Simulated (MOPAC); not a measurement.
# CH2AlClOS (SMILES S[CH]1[O][Al]1[Cl]): PM7 (COSMO hexane)

What is the energy difference between two shapes of CH2AlClOS at PM7 (COSMO hexane)? 

The calculation is run with MOPAC 23.2.5.

6 further runs of the same task are left out: 1 that didn't finish, 5 set aside as unsound or not needed.

**1. The system as given**

CH2AlClOS: 7 atoms, total charge 0, spin state singlet. SMILES: `S[CH]1[O][Al]1[Cl]`. The shape comes from GFN2-xTB, which is rough for such elements, and wasn't checked as a minimum. This is one conformer, not always the lowest.

Bond lengths: S1–C2 1.896 Å, C2–O3 1.518 Å, C2–Al4 1.933 Å, O3–Al4 1.676 Å, Al4–Cl5 2.005 Å, S1–H6 1.343 Å, C2–H7 1.085 Å. Some angles: S1–C2–O3 103.8°, S1–C2–Al4 79.8°, O3–C2–Al4 56.6°, C2–O3–Al4 74.3°, C2–Al4–O3 49.1°, C2–Al4–Cl5 155.6°, O3–Al4–Cl5 153.6°, S1–C2–H7 108.2°, O3–C2–H7 106.8°, Al4–C2–H7 163.3°.

**2. Energy and one-electron properties at PM7 (COSMO hexane)**

run.mop

```
pm7 1scf eps=1.88 prtint pl localize vectors aux(precision=9) threads=1
CH2AlClOS

S     0.000000  0    0.000000  0    0.000000  0   0   0   0
C     1.895694  1    0.000000  0    0.000000  0   1   0   0
O     1.518220  1  103.765620  1    0.000000  0   2   1   0
Al    1.675927  1   74.310830  1   67.629570  1   3   2   1
Cl    2.005378  1  153.559330  1  164.480650  1   4   3   2
H     1.343041  1   97.469370  1 -137.126440  1   1   2   3
H     1.085247  1  106.763100  1 -178.154670  1   2   3   4
```

Launch:

```
$ mopac run.mop
```

run.out:

```text
MOPAC v23.2.5
PM7 CALCULATION RESULTS
[...]
           Empirical Formula: C H2 O S Al Cl  =     7 atoms
      MOLECULAR POINT GROUP   :   C1
[...]
     SCF FIELD WAS ACHIEVED
[...]
          FINAL HEAT OF FORMATION =        -47.56315 KCAL/MOL =    -199.00423 KJ/MOL
          VAN DER WAALS AREA      =        131.75 SQUARE ANGSTROMS
          DIELECTRIC ENERGY       =         -0.15164 EV
          COSMO AREA              =        131.75 SQUARE ANGSTROMS
          COSMO VOLUME            =        125.04 CUBIC ANGSTROMS
          IONIZATION POTENTIAL    =          9.123376 EV
          HOMO LUMO ENERGIES (EV) =         -9.123 -0.721
          NO. OF FILLED LEVELS    =         14
          MOLECULAR WEIGHT        =        124.5207         POINT GROUP:  C1
[...]
                             CARTESIAN COORDINATES
   1    S        0.000000000     0.000000000     0.000000000
   2    C        1.895694000     0.000000000     0.000000000
   3    O        2.256955498     1.474612525     0.000000000
   4   Al        1.552671939     1.180549356     1.492059928
   5   Cl        1.123779756     1.638518077     3.396753360
   6    H       -0.174590163    -0.975905017     0.906028036
   7    H        2.235196669    -0.405431744    -0.947694091
[...]
              NET ATOMIC CHARGES AND DIPOLE CONTRIBUTIONS
  ATOM NO.   TYPE          CHARGE      No. of ELECS.   s-Pop       p-Pop       d-Pop
    1          S          -0.221000        6.2210     1.84958     4.22304     0.14839
    2          C          -0.075752        4.0758     1.21231     2.86344
    3          O          -0.451998        6.4520     1.78322     4.66878
    4         Al           0.468097        2.5319     0.19177     1.41522     0.92491
    5         Cl          -0.048581        7.0486     1.95203     5.09496     0.00160
    6          H           0.188549        0.8115     0.81145
    7          H           0.140685        0.8593     0.85932
 DIPOLE           X         Y         Z       TOTAL
 POINT-CHG.    -1.009    -2.087     2.742     3.591
 HYBRID        -0.049     1.084    -0.061     1.087
 SUM           -1.057    -1.003     2.682     3.052
[...]
 * JOB ENDED NORMALLY *
[...]
```

Run time: 0.08 s. Hardware: 1 thread of Arm Neoverse N1, shared host.

Atomic charges (e):

```tsv
atom	program's own
S1	-0.221
C2	-0.076
O3	-0.452
Al4	+0.468
Cl5	-0.049
H6	+0.189
H7	+0.141
```

**3. The distorted shape at the same level**

ch2alclos.mop

```
PM7 LOCALIZE VECTORS PL EPS=1.88 1SCF PRTINT AUX(PRECISION=6) T=10M THREADS=1


S     0.000000  0    0.000000  0    0.000000  0   0   0   0
C     1.607590  1    0.000000  0    0.000000  0   1   0   0
O     1.499287  1  114.835890  1    0.000000  0   2   1   0
Al    1.436759  1   70.689420  1   71.032070  1   3   2   1
Cl    2.267354  1  145.279630  1  175.939970  1   4   3   2
H     1.631627  1   89.099350  1 -149.499060  1   1   2   3
H     1.369825  1   90.485420  1 -169.471800  1   2   3   4
```

Launch:

```
$ mopac ch2alclos.mop
```

ch2alclos.out:

```text
MOPAC v23.2.5
PM7 CALCULATION RESULTS
[...]
           Empirical Formula: C H2 O S Al Cl  =     7 atoms
      MOLECULAR POINT GROUP   :   C1
[...]
     SCF FIELD WAS ACHIEVED
[...]
          FINAL HEAT OF FORMATION =        144.25909 KCAL/MOL =     603.58005 KJ/MOL
          VAN DER WAALS AREA      =        134.23 SQUARE ANGSTROMS
          DIELECTRIC ENERGY       =         -0.20225 EV
          COSMO AREA              =        134.23 SQUARE ANGSTROMS
          COSMO VOLUME            =        125.86 CUBIC ANGSTROMS
          IONIZATION POTENTIAL    =          9.348544 EV
          HOMO LUMO ENERGIES (EV) =         -9.349 -0.559
          NO. OF FILLED LEVELS    =         14
          MOLECULAR WEIGHT        =        124.5207         POINT GROUP:  C1
[...]
                             CARTESIAN COORDINATES
   1    S        0.000000000     0.000000000     0.000000000
   2    C        1.607590000     0.000000000     0.000000000
   3    O        2.237321471     1.360624776     0.000000000
   4   Al        1.637793397     1.114561774     1.282300866
   5   Cl        1.323578455     1.920500791     3.378159982
   6    H        0.025646991    -1.405670130     0.828034048
   7    H        2.214770019    -0.293806192    -1.192237760
[...]
              NET ATOMIC CHARGES AND DIPOLE CONTRIBUTIONS
  ATOM NO.   TYPE          CHARGE      No. of ELECS.   s-Pop       p-Pop       d-Pop
    1          S          -0.075373        6.0754     1.83801     4.04786     0.18950
    2          C          -0.309725        4.3097     1.15882     3.15090
    3          O          -0.362488        6.3625     1.68062     4.68187
    4         Al           0.706397        2.2936     0.17303     1.06933     1.05124
    5         Cl          -0.430784        7.4308     1.97184     5.45756     0.00138
    6          H           0.243590        0.7564     0.75641
    7          H           0.228382        0.7716     0.77162
 DIPOLE           X         Y         Z       TOTAL
 POINT-CHG.    -1.009    -4.528    -2.978     5.513
 HYBRID         0.129     1.195     1.608     2.008
 SUM           -0.880    -3.333    -1.370     3.709
[...]
 * JOB ENDED NORMALLY *
[...]
```

Wall time 0.06 s (1 thread of Arm Neoverse N1, shared host).

Atomic charges (e):

```tsv
atom	program's own
S1	-0.075
C2	-0.310
O3	-0.362
Al4	+0.706
Cl5	-0.431
H6	+0.244
H7	+0.228
```

**4. What came out**

At PM7 (COSMO hexane):

| quantity | value |
| --- | --- |
| first shape: dipole moment | 3.05 D |
| first shape: HOMO energy | -9.12 eV |
| first shape: LUMO energy | -0.72 eV |
| first shape: HOMO–LUMO gap | 8.40 eV |
| first shape: heat of formation | -47.6 kcal/mol |
| distorted shape: dipole moment | 3.71 D |
| distorted shape: HOMO energy | -9.35 eV |
| distorted shape: LUMO energy | -0.56 eV |
| distorted shape: HOMO–LUMO gap | 8.79 eV |
| distorted shape: heat of formation | 144.3 kcal/mol |
| energy change with the atoms displaced | 8.318 eV |

In words: With the atoms displaced the energy rises by 8.32 eV (803 kJ/mol). The first shape isn't relaxed at this level, so the change isn't measured from a minimum.
